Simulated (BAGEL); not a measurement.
# CH3ClFIn (SMILES [CH3][In]([F])[Cl]), step by step

Wanted: the energy (HF/ANO-RCC-VDZP), then a single-point energy (NEVPT2(2,2)/ANO-RCC-VDZP) of CH3ClFIn. 

The calculation is run with BAGEL 1.2.2.

**1. The molecule**

CH3ClFIn: 7 atoms, total charge 0, spin state singlet. As SMILES, `[CH3][In]([F])[Cl]`. Geometry: relaxed at PBE0-D4/def2-TZVP.

Bond lengths: C1–In2 2.122 Å, In2–F3 1.947 Å, In2–Cl4 2.316 Å, C1–H5 1.089 Å, C1–H6 1.090 Å, C1–H7 1.088 Å. Angles: C1–In2–F3 121.8°, C1–In2–Cl4 129.4°, F3–In2–Cl4 108.8°, In2–C1–H5 109.1°, In2–C1–H6 108.9°, In2–C1–H7 109.1°, H5–C1–H6 109.2°, H5–C1–H7 110.4°, H6–C1–H7 110.2°.

**2. A single-point energy at HF/ANO-RCC-VDZP (DKH2, density fitting with AutoAux) (run 1)**

The input, hf.json:

```json
{ "bagel": [

{
  "title": "molecule",
  "basis": "ano-rcc-vdzp.json",
  "df_basis": "ano-rcc-vdzp-autoaux.json",
  "angstrom": true,
  "dkh": true,
  "geometry": [
    { "atom": "C", "xyz": [   -0.390815,    0.951393,    0.427328 ] },
    { "atom": "In", "xyz": [    0.390985,   -0.846107,   -0.384272 ] },
    { "atom": "F", "xyz": [    2.305985,   -1.125507,   -0.600472 ] },
    { "atom": "Cl", "xyz": [   -0.728415,   -2.728707,   -1.135472 ] },
    { "atom": "H", "xyz": [   -1.112915,    1.372993,   -0.270772 ] },
    { "atom": "H", "xyz": [   -0.891300,    0.725700,    1.368500 ] },
    { "atom": "H", "xyz": [    0.426285,    1.650393,    0.595228 ] }
  ]
},
{
  "title": "hf"
},
{
  "title": "print",
  "file": "orbitals.molden",
  "orbitals": true
}

]}
```

The basis set ANO-RCC-VDZP is read from a file made from the Basis Set Exchange's data (not shown).

Command:

```sh
BAGEL_NUM_THREADS=1 BAGEL hf.json > hf.out
```

Standard output:

```text
* using 1 threads per process

  ===============================================================
  ===============================================================

  *** Geometry ***

  { "atom" : "C", "xyz" : [     -0.738533,      1.797872,      0.807533 ] },
  { "atom" : "In", "xyz" : [      0.738855,     -1.598911,     -0.726169 ] },
  { "atom" : "F", "xyz" : [      4.357680,     -2.126900,     -1.134728 ] },
  { "atom" : "Cl", "xyz" : [     -1.376505,     -5.156509,     -2.145731 ] },
  { "atom" : "H", "xyz" : [     -2.103105,      2.594581,     -0.511685 ] },
  { "atom" : "H", "xyz" : [     -1.684313,      1.371374,      2.586090 ] },
  { "atom" : "H", "xyz" : [      0.805562,      3.118791,      1.124818 ] },

  Number of auxiliary basis functions:     1185

  Since a DF basis is specified, we compute 2- and 3-index integrals:
    o Being stored without compression. Storage requirement is 0.103 GB

  Number of basis functions:      104
  Number of electrons      :       84

    * METHOD: MOLECULE                             3.32

  *** RHF ***

  === Nuclear Repulsion ===
   476.6810014480

      * DIIS with orbital gradients will be used.

  === RHF iteration (ano-rcc-vdzp.json) ===
      0      -6477.01063321          0.01854406           0.91
      1      -6477.16477306          0.01330398           0.92
      2      -6477.29012536          0.00187772           0.92
      3      -6477.29270271          0.00060015           0.91
      4      -6477.29308249          0.00011559           0.91
      5      -6477.29309822          0.00003596           0.92
      6      -6477.29310015          0.00001273           0.92
      7      -6477.29310050          0.00000309           0.92
      8      -6477.29310053          0.00000094           0.91
      9      -6477.29310053          0.00000033           0.91
     10      -6477.29310053          0.00000015           0.92
     11      -6477.29310053          0.00000006           0.93
     12      -6477.29310053          0.00000002           0.92
     13      -6477.29310053          0.00000001           0.93
    * SCF iteration converged.

    * Permanent dipole moment:
           (    0.977262,    -1.470904,    -0.681145) a.u.

    * METHOD: HF                                  15.66

    * METHOD: PRINT                                0.02

  ===============================================================
```

Run time: 19 s. Hardware: 1 thread of Arm Neoverse V1, shared host; peak memory 0.39 GiB.

**3. A single-point energy at NEVPT2(2,2)/ANO-RCC-VDZP (DKH2, density fitting with AutoAux) (run 2)**

The input, input.json:

```json
{ "bagel" : [

{
  "title" : "molecule",
  "basis" : "ano-rcc-vdzp.json",
  "df_basis" : "ano-rcc-vdzp-autoaux.json",
  "angstrom" : true,
  "dkh" : true,
  "geometry" : [
    { "atom" : "C", "xyz" : [      -0.390815,       0.951393,       0.427328 ] },
    { "atom" : "In", "xyz" : [       0.390985,      -0.846107,      -0.384272 ] },
    { "atom" : "F", "xyz" : [       2.305985,      -1.125507,      -0.600472 ] },
    { "atom" : "Cl", "xyz" : [      -0.728415,      -2.728707,      -1.135472 ] },
    { "atom" : "H", "xyz" : [      -1.112915,       1.372993,      -0.270772 ] },
    { "atom" : "H", "xyz" : [      -0.891300,       0.725700,       1.368500 ] },
    { "atom" : "H", "xyz" : [       0.426285,       1.650393,       0.595228 ] }
  ]
},

{ "title" : "hf" },

{ "title" : "nevpt2", "nstate" : 1, "nact" : 2, "nclosed" : 41, "active" : [36, 47], "maxiter" : 200, "natocc" : true, "ncore" : 25 },

{ "title" : "print", "file" : "orbitals.molden", "orbitals" : true }

]}
```

The basis set ANO-RCC-VDZP is read from a file made from the Basis Set Exchange's data (not shown).

Command:

```sh
BAGEL_NUM_THREADS=1 BAGEL input.json > input.out
```

Standard output:

```text
* using 1 threads per process

  ===============================================================
  ===============================================================

  *** Geometry ***

  { "atom" : "C", "xyz" : [     -0.738533,      1.797872,      0.807533 ] },
  { "atom" : "In", "xyz" : [      0.738855,     -1.598911,     -0.726169 ] },
  { "atom" : "F", "xyz" : [      4.357680,     -2.126900,     -1.134728 ] },
  { "atom" : "Cl", "xyz" : [     -1.376505,     -5.156509,     -2.145731 ] },
  { "atom" : "H", "xyz" : [     -2.103105,      2.594581,     -0.511685 ] },
  { "atom" : "H", "xyz" : [     -1.684313,      1.371374,      2.586090 ] },
  { "atom" : "H", "xyz" : [      0.805562,      3.118791,      1.124818 ] },

  Number of auxiliary basis functions:     1185

[... 21 lines left out ...]
    * SCF iteration converged.
[... 1 line left out ...]
    * Permanent dipole moment:
[... 22 lines left out ...]
      0  0     -6477.29358345     8.08e-05      0.27

      1  0     -6477.30103074     4.22e-04      3.80
[... 19 lines of this table left out ...]
     11  0     -6477.30819834     4.75e-09      3.59

    * Second-order optimization converged. *

     guess   0:   closed 1.                   open ..

  === FCI iteration ===

      0  0     -6477.29291434     8.32e-02      0.00
      1  0     -6477.30819528     8.97e-04      0.00
      2  0 *   -6477.30819834     2.26e-16      0.00

     * ci vector, state   0, <S^2> = 0.0000
       2.     0.9958097219
       .2    -0.0914494271

  === DF-NEVPT2 calculation ===

    * 3-index integral transformation done
    * assembly done

      NEVPT2 correlation energy:   -0.9301745593      0.39

          (+0)     -0.8185561204
          (+0)'    -0.0724029943
          (+1)     -0.0032642477
          (+1)'    -0.0000138280
          (+2)     -0.0001650385
          (-1)     -0.0266183593
          (-1)'    -0.0000904229
          (-2)     -0.0090635482

      NEVPT2 total energy:       -6478.2383729035

    * METHOD: NEVPT2                              48.42

    * METHOD: PRINT                                0.02

  ===============================================================
```

Run time: 68 s. Hardware: 1 thread of Arm Neoverse V1, shared host; peak memory 0.41 GiB.

**4. Summary of results**

| quantity | value |
| --- | --- |
| run 1, HF/ANO-RCC-VDZP: total energy | -6477.29310 Eh |
| run 1, HF/ANO-RCC-VDZP: dipole moment | 4.81 D |
| run 1, HF/ANO-RCC-VDZP: HOMO energy | -11.89 eV |
| run 1, HF/ANO-RCC-VDZP: LUMO energy | 1.14 eV |
| run 1, HF/ANO-RCC-VDZP: HOMO–LUMO gap | 13.03 eV |
| run 2, NEVPT2(2,2)/ANO-RCC-VDZP: total energy | -6478.23837 Eh |
